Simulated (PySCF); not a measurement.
# Nd(Cp)(COT): forces at shaken geometries

Aim: move all atoms of relaxed Nd(Cp)(COT) at random and read energies and forces. The structure is generated, not taken from experiment.

Program: PySCF 2.14.0. Level of theory: PBE, Nd lcecp-1-SVP with ECP49, C def2-SVP, H def2-SVP; scalar-relativistic core potentials, no spin–orbit coupling. These are calculated values, not measurements.

2 further runs of the same task are left out: 2 for a known fault of the program. Runs told in other sessions of the task aren't counted.

### Step 1. The system as given

27 atoms, charge 0, spin multiplicity 1.

Bond lengths: Nd1–C2 2.765 Å, Nd1–C3 2.765 Å, Nd1–C4 2.765 Å, Nd1–C5 2.765 Å, Nd1–C6 2.765 Å, Nd1–C12 2.651 Å, Nd1–C13 2.651 Å, Nd1–C14 2.651 Å, Nd1–C15 2.651 Å, Nd1–C16 2.651 Å, Nd1–C17 2.651 Å, Nd1–C18 2.651 Å, Nd1–C19 2.651 Å, C2–C3 1.427 Å, C2–C6 1.427 Å, C2–H7 1.099 Å, C3–C4 1.427 Å, C3–H8 1.099 Å and more. Angles: C2–Nd1–C3 29.9°, C2–Nd1–C4 49.4°, C2–Nd1–C5 49.4°, C2–Nd1–C6 29.9°, C2–Nd1–C12 109.3°, C2–Nd1–C13 114.9°, C2–Nd1–C14 129.7°, C2–Nd1–C15 149.0°, C2–Nd1–C16 161.3°, C2–Nd1–C17 149.0°, C2–Nd1–C18 129.7°, C2–Nd1–C19 114.9°, C3–Nd1–C4 29.9°, C3–Nd1–C5 49.4°, C3–Nd1–C6 49.4°, C3–Nd1–C12 123.0°, C3–Nd1–C13 141.2°, C3–Nd1–C14 158.9° and more.

Geometry (Å):

```mol
C13H13Nd
  3D, bonds by distance, orders not assigned

 27 39  0  0  0  0  0  0  0  0999 V2000
    0.0006    0.0000    0.0585 Nd  0  0
    1.2140    0.0000    2.5433 C   0  0
    0.3750    1.1547    2.5427 C   0  0
   -0.9824    0.7137    2.5418 C   0  0
   -0.9824   -0.7137    2.5418 C   0  0
    0.3750   -1.1547    2.5427 C   0  0
    2.3126    0.0000    2.5699 H   0  0
    0.7144    2.1995    2.5691 H   0  0
   -1.8712    1.3594    2.5669 H   0  0
   -1.8712   -1.3594    2.5669 H   0  0
    0.7144   -2.1995    2.5691 H   0  0
    1.8633    0.0000   -1.8275 C   0  0
    1.3177   -1.3176   -1.8274 C   0  0
    0.0001   -1.8632   -1.8269 C   0  0
   -1.3175   -1.3176   -1.8262 C   0  0
   -1.8631    0.0000   -1.8263 C   0  0
   -1.3175    1.3176   -1.8262 C   0  0
    0.0001    1.8632   -1.8269 C   0  0
    1.3177    1.3176   -1.8274 C   0  0
    2.9629    0.0000   -1.7576 H   0  0
    2.0952   -2.0951   -1.7573 H   0  0
    0.0001   -2.9628   -1.7563 H   0  0
   -2.0950   -2.0951   -1.7555 H   0  0
   -2.9627    0.0000   -1.7552 H   0  0
   -2.0950    2.0951   -1.7555 H   0  0
    0.0001    2.9628   -1.7563 H   0  0
    2.0952    2.0951   -1.7573 H   0  0
  1  2  8  0
  1  3  8  0
  1  4  8  0
  1  5  8  0
  1  6  8  0
  1 12  8  0
  1 13  8  0
  1 14  8  0
  1 15  8  0
  1 16  8  0
  1 17  8  0
  1 18  8  0
  1 19  8  0
  2  3  8  0
  2  6  8  0
  2  7  8  0
  3  4  8  0
  3  8  8  0
  4  5  8  0
  4  9  8  0
  5  6  8  0
  5 10  8  0
  6 11  8  0
 12 13  8  0
 12 19  8  0
 12 20  8  0
 13 14  8  0
 13 21  8  0
 14 15  8  0
 14 22  8  0
 15 16  8  0
 15 23  8  0
 16 17  8  0
 16 24  8  0
 17 18  8  0
 17 25  8  0
 18 19  8  0
 18 26  8  0
 19 27  8  0
M  END
```

Formal oxidation states: Nd +3. Ligands: Cp is cyclopentadienyl, COT is cyclooctatetraene. Each metal's 3 4f electrons lie in its core potential, so multiplicities, spins and levels count the valence alone. An earlier session relaxed this geometry at PBE, Nd lcecp-1-SVP with ECP49, C def2-SVP, H def2-SVP (singlet, point group Cs).

Its energy there is -536.202823 Eh.

### Step 2. Atoms moved at random, σ = 0.06 Å

run.py (the lines that set the calculation) reads:

```python
mol = gto.M(atom='''
Nd     0.07038    -0.03235     0.18628
C      1.28804     0.00636     2.44036
C      0.26430     1.14398     2.48677
C     -0.95286     0.67555     2.53859
C     -0.97499    -0.72356     2.45070
C      0.47676    -1.17752     2.57127
H      2.31112    -0.03579     2.56094
H      0.78352     2.24465     2.52697
H     -1.82974     1.36072     2.54770
H     -1.91834    -1.21351     2.54554
H      0.67659    -2.26202     2.54841
C      1.78314     0.02556    -1.78704
C      1.31067    -1.31176    -1.94025
C     -0.04140    -1.91138    -1.77155
C     -1.31049    -1.39949    -1.79018
C     -1.85091    -0.06741    -1.87774
C     -1.33351     1.39812    -1.71039
C      0.00314     1.87720    -1.77572
C      1.19714     1.32262    -1.80845
H      2.98709     0.01977    -1.65616
H      2.02725    -2.04899    -1.69552
H      0.13220    -3.00817    -1.81130
H     -2.12213    -2.06020    -1.77948
H     -3.04409     0.11360    -1.75609
H     -2.12056     2.11188    -1.77623
H      0.11028     2.93248    -1.73022
H      2.07739     2.01966    -1.79036''',
    basis={'Nd': 'lcecp-1-SVP', 'C': 'def2-SVP', 'H': 'def2-SVP'},
    ecp={'Nd': 'lcecp-1-SVP'},
    charge=0, spin=0)
mf = dft.RKS(mol, xc='PBE')
mf.grids.atom_grid = (50, 194)  # f atoms: unpruned, at least (60, 302)
mf = mf.density_fit()  # fitting sets: Nd AutoAux, C def2-universal-JKFIT, H def2-universal-JKFIT
mf.conv_tol = 1e-08; mf.max_cycle = 55
mf.kernel(dm0)  # dm0: the density of the relaxed state
```

Started as:

```bash
$ OMP_NUM_THREADS=8 python run.py
```

Standard output:

```text
init E= -535.975732790087
  HOMO = -0.23589236035966  LUMO = -0.129574728265409  gap/eV = 2.89305
cycle= 1 E= -536.039168873646  delta_E= -0.0634  |g|= 0.399  |ddm|= 1.58
  HOMO = -0.127317045810399  LUMO = -0.0421771445589836  gap/eV = 2.31677
cycle= 2 E= -535.891014259041  delta_E= 0.148  |g|= 0.817  |ddm|= 1.81
  HOMO = -0.161944568030276  LUMO = -0.0578302798477171  gap/eV = 2.83309
cycle= 3 E= -536.080659638935  delta_E= -0.19  |g|= 0.124  |ddm|= 1.22
  HOMO = -0.165762424392565  LUMO = -0.0655735469554678  gap/eV = 2.72628
cycle= 4 E= -536.084537306206  delta_E= -0.00388  |g|= 0.0529  |ddm|= 0.271
  HOMO = -0.166745729092458  LUMO = -0.064194114323489  gap/eV = 2.79057
cycle= 5 E= -536.085321956414  delta_E= -0.000785  |g|= 0.0215  |ddm|= 0.11
  HOMO = -0.166075281863302  LUMO = -0.0639728451926946  gap/eV = 2.77835
cycle= 6 E= -536.085445090122  delta_E= -0.000123  |g|= 0.00659  |ddm|= 0.0391
  HOMO = -0.166095402627011  LUMO = -0.0641192772649846  gap/eV = 2.77491
cycle= 7 E= -536.085455237826  delta_E= -1.01e-05  |g|= 0.00287  |ddm|= 0.0124
  HOMO = -0.166177372282746  LUMO = -0.0641241824056585  gap/eV = 2.77701
cycle= 8 E= -536.085457532224  delta_E= -2.29e-06  |g|= 0.000597  |ddm|= 0.00452
  HOMO = -0.166162673756951  LUMO = -0.0641425808018424  gap/eV = 2.77611
cycle= 9 E= -536.085457620346  delta_E= -8.81e-08  |g|= 0.000239  |ddm|= 0.00121
  HOMO = -0.166161623876971  LUMO = -0.0641275983942157  gap/eV = 2.77649
cycle= 10 E= -536.085457636809  delta_E= -1.65e-08  |g|= 6.59e-05  |ddm|= 0.00044
  HOMO = -0.166160174408719  LUMO = -0.064129041408782  gap/eV = 2.77641
cycle= 11 E= -536.085457637802  delta_E= -9.93e-10  |g|= 3.43e-05  |ddm|= 0.000141
  HOMO = -0.166161543170736  LUMO = -0.0641283791720136  gap/eV = 2.77646
Extra cycle  E= -536.085457635537  delta_E= 2.27e-09  |g|= 9.2e-05  |ddm|= 0.000197
converged SCF energy = -536.085457635537
```

Run time: 26 s. Hardware: 8 threads of Arm Neoverse V2, shared host.

Read off: E = -536.085458 Eh (+3.194 eV from the relaxed state), HOMO -4.52 eV, LUMO -1.75 eV, Mulliken charge on Nd1 +0.53 e, largest force component 9.523 eV/Å. 

| atom | Fx | Fy | Fz (eV/Å) |
| --- | --- | --- | --- |
| Nd1 | -0.777 | -0.133 | -3.040 |
| C2 | -5.208 | -0.271 | 1.159 |
| C3 | 9.523 | 3.259 | 0.415 |
| C4 | -4.976 | 0.181 | 0.044 |
| C5 | 2.787 | -0.751 | 1.297 |
| C6 | -2.897 | 0.946 | -0.849 |
| H7 | 2.806 | 0.504 | 0.116 |
| H8 | -1.849 | -2.267 | -0.135 |
| H9 | 0.067 | -0.488 | -0.001 |
| H10 | -0.678 | -1.247 | -0.006 |
| H11 | 0.553 | 0.199 | 0.078 |
| C12 | 2.586 | -1.210 | -0.342 |
| C13 | -2.875 | 0.998 | 1.558 |
| C14 | 4.017 | -0.431 | -0.835 |
| C15 | -1.264 | 3.160 | -0.311 |
| C16 | -1.349 | 3.696 | 1.625 |
| C17 | 0.727 | -4.507 | -0.850 |
| C18 | -4.459 | 1.090 | 0.253 |
| C19 | 6.126 | -1.623 | -0.050 |
| H20 | -2.561 | 0.241 | -0.410 |
| H21 | 1.443 | -1.151 | -0.099 |
| H22 | -0.741 | 0.171 | 0.259 |
| H23 | -1.408 | -1.762 | 0.154 |
| H24 | 2.443 | -1.221 | -0.386 |
| H25 | -0.902 | 0.865 | 0.165 |
| H26 | -0.377 | 1.661 | 0.105 |
| H27 | -0.757 | 0.093 | 0.088 |

### Step 3. Atoms moved at random, σ = 0.06 Å

run.py (the lines that set the calculation) reads:

```python
mol = gto.M(atom='''
Nd     0.07847     0.05725     0.05729
C      1.23505    -0.12977     2.46263
C      0.40574     1.14046     2.58125
C     -0.98673     0.67993     2.53788
C     -0.93876    -0.73755     2.48726
C      0.32655    -1.15274     2.58656
H      2.25047     0.00067     2.67190
H      0.70458     2.18790     2.64689
H     -1.79458     1.40214     2.55739
H     -1.89633    -1.38582     2.60141
H      0.62279    -2.26648     2.59069
C      1.88268     0.07437    -1.96044
C      1.36607    -1.38322    -1.80947
C      0.00983    -1.83527    -1.88208
C     -1.26098    -1.28207    -1.75401
C     -1.85111    -0.03600    -1.77487
C     -1.38113     1.39707    -1.75161
C      0.10909     1.72553    -1.93510
C      1.28668     1.31215    -1.75498
H      2.90487    -0.04505    -1.82874
H      2.05734    -2.19802    -1.77022
H     -0.05636    -2.84934    -1.83676
H     -2.05521    -1.98542    -1.69260
H     -2.92488     0.03005    -1.85823
H     -2.15429     2.09064    -1.73086
H     -0.03863     2.98595    -1.76205
H      2.09879     2.20264    -1.73227''',
    basis={'Nd': 'lcecp-1-SVP', 'C': 'def2-SVP', 'H': 'def2-SVP'},
    ecp={'Nd': 'lcecp-1-SVP'},
    charge=0, spin=0)
mf = dft.RKS(mol, xc='PBE')
mf.grids.atom_grid = (50, 194)  # f atoms: unpruned, at least (60, 302)
mf = mf.density_fit()  # fitting sets: Nd AutoAux, C def2-universal-JKFIT, H def2-universal-JKFIT
mf.conv_tol = 1e-08; mf.max_cycle = 55
mf.kernel(dm0)  # dm0: the density of the relaxed state
```

Started as:

```bash
$ OMP_NUM_THREADS=8 python run.py
```

Standard output:

```text
init E= -536.009988138517
  HOMO = -0.230692472656379  LUMO = -0.118342355680443  gap/eV = 3.05720
cycle= 1 E= -535.996088373947  delta_E= 0.0139  |g|= 0.427  |ddm|= 2.02
  HOMO = -0.12546681557386  LUMO = -0.0461550149522232  gap/eV = 2.15818
cycle= 2 E= -535.709422789505  delta_E= 0.287  |g|= 1.04  |ddm|= 2.64
  HOMO = -0.16152042220331  LUMO = -0.0548639776311273  gap/eV = 2.90227
cycle= 3 E= -536.046053272825  delta_E= -0.337  |g|= 0.157  |ddm|= 1.96
  HOMO = -0.170339231923538  LUMO = -0.0623620982825255  gap/eV = 2.93821
cycle= 4 E= -536.052014744056  delta_E= -0.00596  |g|= 0.0604  |ddm|= 0.337
  HOMO = -0.169724661735865  LUMO = -0.0623757073029498  gap/eV = 2.92111
cycle= 5 E= -536.05289628905  delta_E= -0.000882  |g|= 0.0245  |ddm|= 0.121
  HOMO = -0.168734990620868  LUMO = -0.0610278379668738  gap/eV = 2.93086
cycle= 6 E= -536.053048940021  delta_E= -0.000153  |g|= 0.00783  |ddm|= 0.0436
  HOMO = -0.169111647208352  LUMO = -0.061477587593199  gap/eV = 2.92887
cycle= 7 E= -536.053065925158  delta_E= -1.7e-05  |g|= 0.00192  |ddm|= 0.0153
  HOMO = -0.169091843267848  LUMO = -0.0614830780556019  gap/eV = 2.92818
cycle= 8 E= -536.053066828552  delta_E= -9.03e-07  |g|= 0.000795  |ddm|= 0.00347
  HOMO = -0.169100506771679  LUMO = -0.0614706665153495  gap/eV = 2.92876
cycle= 9 E= -536.053066993486  delta_E= -1.65e-07  |g|= 0.000305  |ddm|= 0.00168
  HOMO = -0.169095948854213  LUMO = -0.0614709105489801  gap/eV = 2.92863
cycle= 10 E= -536.053067021031  delta_E= -2.75e-08  |g|= 6.07e-05  |ddm|= 0.000559
  HOMO = -0.169095309974004  LUMO = -0.0614703341869092  gap/eV = 2.92862
cycle= 11 E= -536.05306702197  delta_E= -9.38e-10  |g|= 2.58e-05  |ddm|= 0.000135
  HOMO = -0.16909616570211  LUMO = -0.0614705095923487  gap/eV = 2.92864
Extra cycle  E= -536.053067021274  delta_E= 6.95e-10  |g|= 5.62e-05  |ddm|= 0.000117
converged SCF energy = -536.053067021274
```

Wall time 27 s (8 threads of Arm Neoverse V2, shared host).

Read off: E = -536.053067 Eh (+4.075 eV from the relaxed state), HOMO -4.60 eV, LUMO -1.67 eV, Mulliken charge on Nd1 +0.56 e, largest force component 13.007 eV/Å. 

| atom | Fx | Fy | Fz (eV/Å) |
| --- | --- | --- | --- |
| Nd1 | -0.307 | -0.510 | 0.030 |
| C2 | -1.750 | 4.678 | 1.080 |
| C3 | -1.032 | -2.779 | -0.820 |
| C4 | 2.536 | 1.355 | 0.004 |
| C5 | -6.077 | 0.162 | 0.744 |
| C6 | 3.341 | -5.073 | -0.614 |
| H7 | 2.234 | -0.571 | 0.127 |
| H8 | 0.354 | 0.169 | -0.045 |
| H9 | -0.753 | -0.064 | 0.022 |
| H10 | 1.537 | 0.805 | -0.390 |
| H11 | -0.341 | 1.358 | 0.061 |
| C12 | -1.610 | -5.399 | 1.379 |
| C13 | -1.727 | 4.218 | -1.067 |
| C14 | 1.848 | 2.318 | 0.615 |
| C15 | -0.375 | 0.410 | -0.569 |
| C16 | 0.085 | 4.796 | -0.083 |
| C17 | 5.011 | -6.007 | -0.830 |
| C18 | -13.007 | 8.661 | 0.918 |
| C19 | 9.712 | -0.009 | -0.810 |
| H20 | 2.721 | 0.488 | 0.203 |
| H21 | 1.152 | -0.433 | -0.057 |
| H22 | -0.061 | -3.697 | 0.199 |
| H23 | -0.779 | -1.441 | 0.051 |
| H24 | -0.960 | -0.620 | 0.397 |
| H25 | -1.272 | 1.998 | -0.073 |
| H26 | 0.911 | -2.895 | -0.586 |
| H27 | -1.391 | -1.915 | 0.114 |

### Step 4. Atoms moved at random, σ = 0.1 Å

run.py (the lines that set the calculation) reads:

```python
mol = gto.M(atom='''
Nd    -0.05732    -0.00913    -0.00031
C      1.20913     0.10892     2.63326
C      0.24255     1.30460     2.50596
C     -0.78308     0.77802     2.63709
C     -1.10920    -0.67932     2.65279
C      0.24608    -1.15309     2.50691
H      2.23054    -0.18032     2.62253
H      0.73783     2.11861     2.50335
H     -1.85084     1.27229     2.60977
H     -1.76158    -1.45490     2.53509
H      0.77484    -1.96020     2.63053
C      1.99236    -0.13872    -1.78429
C      1.33574    -1.36296    -1.91784
C     -0.11071    -1.90584    -1.81936
C     -1.32333    -1.23906    -1.80848
C     -1.59824     0.10232    -1.81320
C     -1.23385     1.33830    -1.99051
C      0.01564     2.13121    -1.87860
C      1.27601     1.15534    -1.79140
H      3.02647    -0.16248    -1.74482
H      2.14112    -2.02831    -1.70385
H     -0.07926    -2.73421    -1.81395
H     -2.02452    -2.26108    -1.76998
H     -3.12171    -0.01515    -1.69001
H     -2.09847     2.03609    -1.78283
H     -0.09611     2.92612    -1.74258
H      2.01990     2.01295    -1.83841''',
    basis={'Nd': 'lcecp-1-SVP', 'C': 'def2-SVP', 'H': 'def2-SVP'},
    ecp={'Nd': 'lcecp-1-SVP'},
    charge=0, spin=0)
mf = dft.RKS(mol, xc='PBE')
mf.grids.atom_grid = (50, 194)  # f atoms: unpruned, at least (60, 302)
mf = mf.density_fit()  # fitting sets: Nd AutoAux, C def2-universal-JKFIT, H def2-universal-JKFIT
mf.conv_tol = 1e-08; mf.max_cycle = 55
mf.kernel(dm0)  # dm0: the density of the relaxed state
```

Started as:

```bash
$ OMP_NUM_THREADS=8 python run.py
```

Standard output:

```text
init E= -535.583502799553
  HOMO = -0.296398974206576  LUMO = -0.211323346327887  gap/eV = 2.31503
cycle= 1 E= -535.483315230784  delta_E=  0.1  |g|= 0.678  |ddm|= 3.39
  HOMO = -0.112740109825184  LUMO = -0.0307690317613591  gap/eV = 2.23055
cycle= 2 E= -535.075149169061  delta_E= 0.408  |g|= 1.37  |ddm|= 3.41
  HOMO = -0.171025872788269  LUMO = -0.0712789920489545  gap/eV = 2.71425
cycle= 3 E= -535.597090993784  delta_E= -0.522  |g|= 0.262  |ddm|= 2.24
  HOMO = -0.17795140771971  LUMO = -0.0758335458787887  gap/eV = 2.77877
cycle= 4 E= -535.614992390898  delta_E= -0.0179  |g|= 0.102  |ddm|= 0.503
  HOMO = -0.177368507377178  LUMO = -0.0784829604094543  gap/eV = 2.69081
cycle= 5 E= -535.617448714854  delta_E= -0.00246  |g|= 0.0462  |ddm|= 0.202
  HOMO = -0.176405759042646  LUMO = -0.078371461058822  gap/eV = 2.66765
cycle= 6 E= -535.617922810819  delta_E= -0.000474  |g|= 0.024  |ddm|= 0.0831
  HOMO = -0.176901322344474  LUMO = -0.0772761499066146  gap/eV = 2.71094
cycle= 7 E= -535.618080823356  delta_E= -0.000158  |g|= 0.0059  |ddm|= 0.0404
  HOMO = -0.176934476999925  LUMO = -0.0775608552163511  gap/eV = 2.70409
cycle= 8 E= -535.618089607604  delta_E= -8.78e-06  |g|= 0.00289  |ddm|= 0.0141
  HOMO = -0.176930595799963  LUMO = -0.0775873745660647  gap/eV = 2.70327
cycle= 9 E= -535.618091948367  delta_E= -2.34e-06  |g|= 0.000604  |ddm|= 0.00452
  HOMO = -0.176912351224282  LUMO = -0.0775679905384958  gap/eV = 2.70330
cycle= 10 E= -535.618092037316  delta_E= -8.89e-08  |g|= 0.000262  |ddm|= 0.00117
  HOMO = -0.176919271496988  LUMO = -0.077570641199447  gap/eV = 2.70341
cycle= 11 E= -535.618092057304  delta_E= -2e-08  |g|= 8.8e-05  |ddm|= 0.000485
  HOMO = -0.176917424715728  LUMO = -0.0775699309038753  gap/eV = 2.70338
cycle= 12 E= -535.618092059234  delta_E= -1.93e-09  |g|= 3.96e-05  |ddm|= 0.000186
  HOMO = -0.176919717285653  LUMO = -0.0775703029218011  gap/eV = 2.70344
Extra cycle  E= -535.618092055924  delta_E= 3.31e-09  |g|= 0.00011  |ddm|= 0.00023
converged SCF energy = -535.618092055924
```

Wall time 28 s (8 threads of Arm Neoverse V2, shared host).

Result: E = -535.618092 Eh (+15.911 eV from the relaxed state), HOMO -4.81 eV, LUMO -2.11 eV, Mulliken charge on Nd1 +0.57 e, largest force component 30.759 eV/Å. 

| atom | Fx | Fy | Fz (eV/Å) |
| --- | --- | --- | --- |
| Nd1 | 1.308 | 0.263 | 1.805 |
| C2 | -4.674 | -2.993 | -2.034 |
| C3 | 17.423 | -1.544 | -0.706 |
| C4 | -25.047 | -7.349 | 1.274 |
| C5 | 7.105 | 2.272 | -0.956 |
| C6 | 0.181 | 8.747 | 0.967 |
| H7 | 1.769 | 0.696 | 0.007 |
| H8 | 2.667 | 7.107 | -0.019 |
| H9 | 1.610 | 0.347 | 0.123 |
| H10 | -3.581 | -1.348 | 0.032 |
| H11 | 2.524 | -5.934 | 0.574 |
| C12 | -6.180 | 2.584 | -1.071 |
| C13 | -2.454 | -1.018 | 1.202 |
| C14 | 4.779 | 21.858 | -0.692 |
| C15 | -0.519 | -5.008 | -0.403 |
| C16 | -8.941 | -4.822 | -0.649 |
| C17 | 1.461 | 8.400 | 0.921 |
| C18 | 2.558 | -30.759 | -3.911 |
| C19 | 1.726 | 5.423 | -0.312 |
| H20 | 2.546 | 0.408 | 0.209 |
| H21 | 0.312 | -2.169 | -0.070 |
| H22 | 0.431 | -21.078 | 0.285 |
| H23 | 0.268 | 3.361 | 0.014 |
| H24 | 3.798 | 0.664 | -0.261 |
| H25 | 0.438 | -0.291 | -0.522 |
| H26 | -1.814 | 23.165 | 3.699 |
| H27 | 0.306 | -0.980 | 0.493 |

### Step 5. Results

| σ (Å) | energy rise (eV) | harmonic estimate −½ F·u (eV) | largest force component (eV/Å) |
| --- | --- | --- | --- |
| 0.06 | 3.194 | 3.146 | 9.52 |
| 0.06 | 4.075 | 3.973 | 13.01 |
| 0.1 | 15.911 | 16.641 | 30.76 |

Every displacement raises the energy. For a harmonic well the rise equals −½ F·u; the two differ by at most 5 % here (a move with σ = 0.1 Å), from anharmonicity, the grid and the small forces left at the relaxed point. The largest moves cost over 1 eV, far outside the harmonic range, so agreement there can come from errors that cancel between squeezed and stretched bonds. These are double-zeta-type bases without diffuse functions. Spin–orbit coupling is left out. The core potential fixes the 4f count, so no charge can pass from the ligands into that shell.
